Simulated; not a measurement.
# ZrTaC2: a trial structure relaxed

Aim: relax a trial structure of ZrTaC2 and see where it ends.

Method: DFT PBE, scalar-relativistic, plane waves, PAW.

## (1) Starting point

Symmetry: I-4m2, No. 119, tetragonal system. The conventional cell has a = 4.830 Å, b = 4.830 Å, c = 5.851 Å, α = 90.00°, β = 90.00°, γ = 90.00°. Zr (site symmetry -4m2) is surrounded by 4 C at 2.54 Å. Ta (site symmetry -4m2) is surrounded by 4 C at 2.54 Å. Around C (site symmetry 2mm) lie 1 C at 1.33 Å.

As a file:

```
Zr Ta C
1.0
    -2.41520    2.41520    2.92543
     2.41520   -2.41520    2.92543
     2.41520    2.41520   -2.92543
Zr Ta C
1 1 2
Direct
  0.75000 0.25000 0.50000
  0.25000 0.75000 0.50000
  0.61364 0.61364 0.00000
  0.38636 0.38636 0.00000
```

The cell is invented: random cell by space group and Wyckoff sites (I-4m2, No. 119). Its size is a rough estimate.

## (2) The guess as it stands, on a coarse mesh

input.yaml reads:

```yaml
crystal:
  lattice:
    - [-2.41520197, 2.41520197, 2.92542806]
    - [2.41520197, -2.41520197, 2.92542806]
    - [2.41520197, 2.41520197, -2.92542806]
  atoms:
    - { symbol: Zr, position: [0.75, 0.25, 0.5] }
    - { symbol: Ta, position: [0.25, 0.75, 0.5] }
    - { symbol: C, position: [0.61363749, 0.61363749, 0.0] }
    - { symbol: C, position: [0.38636251, 0.38636251, 0.0] }
basis:
  ecutwfc: 420
kpoints:
  mp_grid: { grid: [6, 6, 6] }
hamiltonian:
  xc: pbe
scf:
  occupations: { method: gaussian, width: 0.1 }
  lower_state_search: "off"
output:
  forces: true
  stress: true
  eigenvalues: true
```

The run is started by

```sh
$ dft run input.yaml --threads 1 --pin off --max-ram 2560MiB --backend cpu --events-out ev --progress --plain --runs-dir out
```

What it wrote, shortened:

```text
Warning: RAYON_NUM_THREADS=1 ignored (pool sized by the plan → 1); use --threads N
[...]
Pseudopotentials: kind: paw
Pseudopotential: Zr, paw, valence charge 12, recommended cutoff 420 eV (normal), Zr.paw
Pseudopotential: Ta, paw, valence charge 13, recommended cutoff 420 eV (normal), Ta.paw
Pseudopotential: C, paw, valence charge 4, recommended cutoff 420 eV (normal), C.paw
Functional definition: PBE
[...]
Crystal: 4 atoms, lattice volume = 68.258 Å³
Basis set: ecut = 420 eV, 1341 PW (Γ), exchange–correlation on 64×64×64 points (8 copies of the dense FFT grid, shifted against one another)
Bands: 21, of which v1, the nominal top of the filled ones, is band 17 counted from 1 (16 counted from 0)
Symmetry: 8 space group operations
[...]
SCF converged after 8 iterations
Free energy (F): -14614.529533 eV
[...]
E sigma→0 (E₀):  -14614.517922 eV
Entropy (-TS):   -0.023223 eV (-5.806 meV/atom)
Fermi energy:    11.350187 eV
[...]
--- Forces (eV/Å), atoms counted from 1 ---
  atom   1  Zr    -0.00000000     0.00000000    -0.00000000
  atom   2  Ta     0.00000000     0.00000000     0.00000000
  atom   3  C      0.00000000     0.00000000     3.55485043
  atom   4  C     -0.00000000    -0.00000000    -3.55485043
[...]
--- Stress (GPa, compression-positive) ---
      -29.650846       0.000000       0.000000
        0.000000     -29.650846       0.000000
        0.000000       0.000000       5.920668
  P = ⅓ Tr σ = -17.7937 GPa (-177.937 kbar)
--- Band table (eV; the first three rows and the last of 30) ---
[... band rows left out ...]
[...]
```

Wall time 3.8 s (1 thread of Arm Neoverse V2, shared host); peak memory 0.36 GiB.

From the probe: pressure -17.8 GPa, largest force 3.55 eV/Å, gap on this mesh none (metal). A cheap, loose relaxation comes first.

[end of part 1 of 3]
